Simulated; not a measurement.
# FHInO, SMILES [OH][In][F]: a rigid scan of one bond angle

With the program through its Python package.

The cells in order, each with its output:

In [1]:
```python
import dft as az
from ase import Atoms
```

In [2]:
```python
atoms = Atoms(['O', 'In', 'F', 'H'], positions=[
    (-0.7324, -0.0529, 0.6814),
    (0.9065, -0.3685, -0.6366),
    (0.9348, 1.247, -0.4651),
    (-1.0534, -0.8859, 0.3999),
])
```

In [3]:
```python
first = az.Crystal.molecule_from_ase(atoms).calculation()
first = first.basis(gaussian='def2-SVP')
first = first.functional('cam_b3lyp').spin('collinear', total=1)
first = first.relax(force_tolerance=0.02, max_steps=80)
atoms.positions = first.run(threads=1).report['positions_ang']
```

In [4]:
```python
rows = []
for angle in [85, 95, 105, 115, 125, 140, 160]:
    bent = atoms.copy()
    bent.set_angle(3, 0, 1, angle, indices=[1, 2])
    base = (
        az.Crystal.molecule_from_ase(bent).calculation()
        .basis(gaussian='def2-SVP')
        .functional('cam_b3lyp')
        .spin('collinear', total=1)
    )
    rows.append((angle, base.run(threads=1).report['free_energy_ev']))
floor = min(e for _, e in rows)
for angle, e in rows:
    print(f'angle H3-O0-In1 = {angle:3d} deg   {1000 * (e - floor):9.1f} meV')
```
```text
angle H3-O0-In1 =  85 deg       296.4 meV
angle H3-O0-In1 =  95 deg       109.2 meV
angle H3-O0-In1 = 105 deg        17.8 meV
angle H3-O0-In1 = 115 deg         0.0 meV
angle H3-O0-In1 = 125 deg        36.3 meV
angle H3-O0-In1 = 140 deg       155.0 meV
angle H3-O0-In1 = 160 deg       355.0 meV
```

Caveats:
- The scan is rigid, and the energies are electronic, in a modest basis. The zero is the lowest point of the grid, which needn't be the minimum.
- def2 sets replace the cores of elements past krypton by effective core potentials.
- The species is open-shell (spin multiplicity 2).
- Finished in 46 s on 1 thread of Arm Neoverse V2 (shared host), peak memory 0.24 GiB.
